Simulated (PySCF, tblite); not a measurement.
**C5H10S2Se: geometry, infrared bands and NMR shifts**

What infrared bands and NMR shifts should C5H10S2Se (`C[Se][C@@H]1CCCSS1`) show?

The runs use tblite 0.8.0 and PySCF 2.14.0, with density-fitted response routines of our own; the level of theory stands in each step. All values are computed, except where a source is named. Atoms count from 0, in the outputs and in this text.

## (1) The starting structure

18 atoms, charge 0, multiplicity 1; geometry from: force field or distance geometry start.

Bonds of the start (Å): C0–Se1 1.95, Se1–C2 1.94, C2–C3 1.54, C3–C4 1.53, C4–C5 1.54, C5–S6 1.82, S6–S7 2.14, S7–C2 1.82, C0–H8 1.11, C0–H9 1.10, C0–H10 1.11, C2–H11 1.11, C3–H12 1.13, C3–H13 1.11, C4–H14 1.12, C4–H15 1.12, C5–H16 1.11, C5–H17 1.11.

## (2) Relaxing the molecule with GFN2-xTB

What the job is given:

```
{"job": {"kind": "relax", "xc": "GFN2-xTB", "basis": "xTB"}, "charge": 0, "multiplicity": 1}
C      3.340200     0.041400    -0.381900
Se     2.226000     0.000000     1.217100
C      0.566000    -0.004200     0.221200
C     -0.594900     0.403500     1.143800
C     -1.919500     0.615500     0.412800
C     -2.412600    -0.639400    -0.324700
S     -1.309400    -1.026300    -1.725400
S      0.276500    -1.670300    -0.441300
H      3.116500     0.960600    -0.960400
H      4.397400     0.047100    -0.084200
H      3.128200    -0.850900    -1.009000
H      0.639200     0.732700    -0.608600
H     -0.736000    -0.380200     1.945700
H     -0.324100     1.344500     1.663400
H     -1.810500     1.461100    -0.318400
H     -2.693900     0.921000     1.157000
H     -2.472400    -1.497300     0.379800
H     -3.425400    -0.452500    -0.725500
```

On the command line:

```bash
$ OMP_NUM_THREADS=1 python probes_run.py task.json out
```

The driver reads the jobs from task.json and runs them one after another.

The log of the run:

```text
step      E/eV     max force
  0    -693.23325    1.433
  1    -693.36518    1.038
  2    -693.43624    0.378
  3    -693.44213    0.241
  4    -693.44647    0.182
  5    -693.44896    0.172
  6    -693.45184    0.110
  7    -693.45322    0.113
  8    -693.45435    0.109
  9    -693.45556    0.094
 10    -693.45713    0.107
 11    -693.45864    0.113
 12    -693.45989    0.087
 13    -693.46089    0.088
 14    -693.46181    0.081
 15    -693.46269    0.068
 16    -693.46347    0.061
 17    -693.46407    0.051
 18    -693.46447    0.042
 19    -693.46473    0.039
 20    -693.46496    0.048
 21    -693.46523    0.052
 22    -693.46557    0.048
 23    -693.46590    0.043
 24    -693.46612    0.031
 25    -693.46626    0.031
 26    -693.46641    0.034
 27    -693.46660    0.036
 28    -693.46683    0.047
 29    -693.46705    0.037
 30    -693.46724    0.034
 31    -693.46740    0.034
 32    -693.46755    0.029
 33    -693.46766    0.024
 34    -693.46773    0.018
 35    -693.46777    0.016
 36    -693.46781    0.016
 37    -693.46786    0.018
 38    -693.46789    0.014
 39    -693.46793    0.016
 40    -693.46796    0.020
 41    -693.46802    0.024
 42    -693.46813    0.030
 43    -693.46829    0.039
 44    -693.46849    0.041
 45    -693.46870    0.042
 46    -693.46891    0.050
 47    -693.46912    0.045
 48    -693.46930    0.030
 49    -693.46944    0.026
 50    -693.46956    0.024
 51    -693.46965    0.023
 52    -693.46972    0.020
 53    -693.46977    0.015
 54    -693.46979    0.009
```

The steps of the relaxation: (not every step is listed)

```csv
step,energy from step 0 (eV),largest force (eV/Å)
0,0.0000,1.4330
1,-0.1319,1.0384
2,-0.2030,0.3780
3,-0.2089,0.2405
4,-0.2132,0.1819
5,-0.2157,0.1721
6,-0.2186,0.1103
7,-0.2200,0.1125
8,-0.2211,0.1087
12,-0.2266,0.0866
16,-0.2302,0.0610
20,-0.2317,0.0476
24,-0.2329,0.0309
28,-0.2336,0.0465
32,-0.2343,0.0286
36,-0.2346,0.0164
40,-0.2347,0.0201
44,-0.2352,0.0411
48,-0.2360,0.0305
49,-0.2362,0.0259
50,-0.2363,0.0244
51,-0.2364,0.0227
52,-0.2365,0.0199
53,-0.2365,0.0146
54,-0.2365,0.0093
```

Distances of close pairs at the start and the end, largest changes first:

| bond | before (Å) | after (Å) | change (Å) |
| --- | --- | --- | --- |
| S6–S7 | 2.140 | 2.034 | -0.106 |
| Se1–C2 | 1.936 | 1.975 | +0.039 |
| C3–H12 | 1.130 | 1.094 | -0.036 |
| C4–H14 | 1.123 | 1.093 | -0.030 |
| C0–H10 | 1.111 | 1.087 | -0.024 |
| C4–H15 | 1.117 | 1.093 | -0.024 |
| C5–H16 | 1.112 | 1.090 | -0.022 |
| C0–H8 | 1.109 | 1.088 | -0.021 |

The final coordinates are the input of the step that follows.

## (3) Harmonic vibrations with GFN2-xTB

What the job is given:

```
{"job": {"kind": "ir", "xc": "GFN2-xTB", "basis": "xTB"}, "charge": 0, "multiplicity": 1}
C      3.410601     0.001240    -0.388913
Se     2.245608     0.140025     1.166610
C      0.527503     0.113414     0.193276
C     -0.617219     0.406524     1.147190
C     -1.961055     0.601055     0.439428
C     -2.454661    -0.645770    -0.280526
S     -1.348129    -1.076619    -1.673599
S      0.305760    -1.536746    -0.583388
H      3.271573     0.873847    -1.022929
H      4.432248    -0.035994    -0.021359
H      3.170835    -0.912413    -0.926665
H      0.591757     0.850410    -0.613246
H     -0.690715    -0.413676     1.867538
H     -0.374829     1.317815     1.703318
H     -1.874807     1.417401    -0.282487
H     -2.707831     0.887479     1.184353
H     -2.505511    -1.506794     0.386219
H     -3.429887    -0.474879    -0.733137
```

The log of the run:

```text
mode    cm-1     km/mol
  1      47.8      5.09
  2      76.0      2.30
  3     119.5      1.64
  4     130.6      0.07
  5     169.4      1.31
  6     198.2      0.48
  7     201.8      0.72
  8     285.2      1.38
  9     288.0      0.65
 10     355.6      0.65
 11     448.9      3.48
 12     510.8      3.81
 13     577.7     15.47
 14     642.0      2.63
 15     647.2      3.61
 16     669.3      4.53
 17     846.0      6.62
 18     871.3     34.92
 19     886.8      5.08
 20     900.2      3.59
 21     909.4     10.07
 22    1008.6      0.46
 23    1037.8      0.85
 24    1089.2     10.65
 25    1109.0     32.85
 26    1117.4      0.78
 27    1176.5      2.48
 28    1202.6     11.42
 29    1240.0      4.53
 30    1258.5      5.94
 31    1280.2      7.74
 32    1332.9      2.01
 33    1343.0      0.91
 34    1424.6      7.29
 35    1427.4      8.91
 36    1430.8      3.70
 37    1466.1      5.86
 38    1474.2      3.36
 39    2902.3     10.84
 40    2944.4     24.62
 41    2960.5     18.55
 42    2968.5     24.44
 43    2976.3     10.47
 44    2987.3     27.21
 45    3002.4      5.84
 46    3010.6      8.59
 47    3017.6      8.15
 48    3034.0      7.04
```

Which atoms move in the most intense modes:

| cm⁻¹ | km/mol | atoms |
| --- | --- | --- |
| 578 | 15.5 | C0 72 %, Se1 16 % |
| 871 | 34.9 | H9 45 %, H10 20 %, C0 14 %, H8 12 % |
| 1109 | 32.9 | H11 84 % |
| 1203 | 11.4 | H11 22 %, H16 19 %, C3 13 %, C4 11 % |
| 2944 | 24.6 | H13 83 % |
| 2960 | 18.6 | H12 37 %, H15 34 %, H14 17 % |
| 2968 | 24.4 | H12 45 %, H15 37 % |
| 2987 | 27.2 | H16 75 %, H14 16 % |

## (4) Nuclear shieldings: PBE0/pcSseg-1

Same as in step 3 but for these lines:

```diff
@@ -1,2 +1,2 @@
-{"job": {"kind": "ir", "xc": "GFN2-xTB", "basis": "xTB"}, "charge": 0, "multiplicity": 1}
+{"job": {"kind": "nmr", "xc": "PBE0", "basis": "pcSseg-1"}, "charge": 0, "multiplicity": 1}
 C      3.410601     0.001240    -0.388913
```

With the program's defaults for keys left out, this is: GIAO PBE0/pcSseg-1 NMR shielding, non-relativistic, gas phase.

The log of the run:

```text
coarse grid: 70584 points
cycle   1  E = -3393.3443638009  dE = -1.182e-01  |g| = 7.148e-01  |ddm| = 4.156e+00
cycle   2  E = -3393.3502976674  dE = -5.934e-03  |g| = 4.779e-01  |ddm| = 5.802e-01
cycle   3  E = -3393.3748629035  dE = -2.457e-02  |g| = 1.359e-01  |ddm| = 3.850e-01
cycle   4  E = -3393.3787515251  dE = -3.889e-03  |g| = 3.386e-02  |ddm| = 1.594e-01
cycle   5  E = -3393.3790333649  dE = -2.818e-04  |g| = 9.327e-03  |ddm| = 4.109e-02
cycle   6  E = -3393.3790556013  dE = -2.224e-05  |g| = 2.285e-03  |ddm| = 1.276e-02
cycle   7  E = -3393.3790567818  dE = -1.181e-06  |g| = 8.778e-04  |ddm| = 3.178e-03
final grid: 146328 points
cycle   8  E = -3393.3790838898  dE =  1.059e-07  |g| = 1.230e-03  |ddm| = 3.086e-03
cycle   9  E = -3393.3790833954  dE =  4.944e-07  |g| = 1.856e-03  |ddm| = 2.904e-03
cycle  10  E = -3393.3790842625  dE = -8.672e-07  |g| = 1.814e-04  |ddm| = 1.853e-03
cycle  11  E = -3393.3790842706  dE = -8.106e-09  |g| = 1.721e-05  |ddm| = 1.978e-04
cycle  12  E = -3393.3790842707  dE = -8.822e-11  |g| = 6.461e-06  |ddm| = 2.980e-05
converged SCF energy = -3393.3790842707

GIAO shielding tensors (ppm)
atom      isotropic    diamagn.    paramagn.     s11        s22        s33       span
  0 C      172.263     247.155     -74.893    153.508    173.975    189.306     35.798
  1 Se    1529.035    2997.810   -1468.775   1068.343   1385.475   2133.288   1064.945
  2 C      120.776     249.166    -128.390     95.416    123.785    143.127     47.711
  3 C      148.516     246.402     -97.887    134.745    149.603    161.199     26.454
  4 C      151.540     245.484     -93.945    142.005    154.835    157.780     15.775
  5 C      144.855     250.072    -105.217    124.426    150.236    159.904     35.477
  6 S      408.999    1055.590    -646.592    258.928    392.780    575.289    316.361
  7 S      419.645    1055.609    -635.965    249.510    398.290    611.134    361.624
  8 H       29.438      29.131       0.307     23.658     26.762     37.895     14.237
  9 H       30.056      27.319       2.736     24.123     26.328     39.716     15.592
 10 H       28.914      29.474      -0.560     22.065     28.971     35.706     13.641
 11 H       27.803      31.787      -3.984     23.601     29.112     30.696      7.095
 12 H       29.847      30.578      -0.731     26.107     30.120     33.314      7.207
 13 H       29.498      30.333      -0.835     22.848     30.282     35.363     12.515
 14 H       29.796      29.676       0.119     26.513     28.024     34.850      8.337
 15 H       29.604      28.542       1.062     24.037     27.540     37.235     13.198
 16 H       28.993      29.346      -0.352     24.933     27.417     34.630      9.697
 17 H       29.184      28.758       0.426     23.961     26.583     37.007     13.045
```

It took 50 s on 1 thread of Arm Neoverse V1, shared host; peak memory 1 GiB.

The references, computed at this level on geometries of the same kind, shield at (ppm): 1H TMS 31.72, 13C TMS 186.9, 77Se Me2Se 1758, 33S CS2 504. Their shielding less the atom's gives the shift. The references are single molecules in the gas phase. Atoms listed in one row are averaged.

| atoms | environment | σ (ppm) | δ (ppm) |
| --- | --- | --- | --- |
| C2 | sp3 CH bonded to S and Se | 120.8 | 66.1 |
| C5 | sp3 CH2 bonded to S | 144.9 | 42.1 |
| C3 | sp3 CH2 in a ring | 148.5 | 38.4 |
| C4 | sp3 CH2 in a ring | 151.5 | 35.4 |
| C0 | methyl carbon bonded to Se | 172.3 | 14.7 |
| H11 | hydrogen on an sp3 CH bonded to S and Se | 27.80 | 3.91 |
| H16 | hydrogen on an sp3 CH2 bonded to S | 28.99 | 2.72 |
| H17 | hydrogen on an sp3 CH2 bonded to S | 29.18 | 2.53 |
| H8, H9, H10 | hydrogen on a methyl carbon bonded to Se | 29.47 | 2.25 |
| H13 | hydrogen on an sp3 CH2 in a ring | 29.50 | 2.22 |
| H15 | hydrogen on an sp3 CH2 in a ring | 29.60 | 2.11 |
| H14 | hydrogen on an sp3 CH2 in a ring | 29.80 | 1.92 |
| H12 | hydrogen on an sp3 CH2 in a ring | 29.85 | 1.87 |
| Se1 | selenium bonded to 2 C | 1529 | 229 |
| S6 | disulfide sulfur | 409 | 95 |
| S7 | disulfide sulfur | 420 | 84 |

Charges from the same density, by scheme (e):

```csv
atoms,Mulliken,IAO,Hirshfeld,ESP fit
C0,-0.33,-0.54,-0.14,-0.40
Se1,-0.05,0.14,0.04,-0.05
C2,-0.46,-0.30,-0.06,-0.45
C3,-0.14,-0.26,-0.08,-0.16
C4,-0.19,-0.26,-0.07,-0.02
C5,-0.33,-0.34,-0.08,-0.27
S6,-0.03,0.01,-0.01,-0.12
S7,0.04,0.02,-0.01,-0.01
```

Mayer bond orders: C0–Se1 1.02, Se1–C2 0.99, C2–C3 0.95, C3–C4 1.04, C4–C5 1.01, C5–S6 0.98, S6–S7 1.00, S7–C2 0.94.

Ring of atoms C2, C3, C4, C5, S6, S7: NICS(0) -2.4, NICS(1) -2.1, NICS(1)zz 5.6 ppm (means of both faces).

## (5) Results

| quantity | value |
| --- | --- |
| strongest single infrared mode (GFN2-xTB) | 871 cm⁻¹, 35 km/mol |
| zero-point energy (GFN2-xTB) | 87.2 kcal/mol |
| 13C shifts against TMS (PBE0/pcSseg-1) | 66.1, 42.1, 38.4, 35.4, 14.7 ppm |
| 1H shifts against TMS (PBE0/pcSseg-1, means over atoms taken as alike) | 3.91, 2.72, 2.53, 2.25, 2.22, 2.11, 1.92, 1.87 ppm |
| 77Se shifts against Me2Se (PBE0/pcSseg-1) | 229 ppm |
| 33S shifts against CS2 (PBE0/pcSseg-1) | 95, 84 ppm |

**Reading.** The optimisation took 54 steps and gained 0.237 eV; among the close pairs (by a distance rule), S6–S7 changed most, from 2.140 to 2.034 Å. All 48 modes are real, so the xTB geometry is a minimum. The strongest single mode, at 871 cm⁻¹, is spread over several atoms, H9, H10, C0, H8 among them. GFN2-xTB is a fitted tight-binding method: band positions and strengths are rough. Its intensities can rank the bands wrongly. At PBE0/pcSseg-1: The widest tensor belongs to Se1: span 1065 ppm, with a paramagnetic part of -1469 ppm. Spin-orbit coupling is left out, which matters for shieldings and couplings at and beside the heavy atoms.
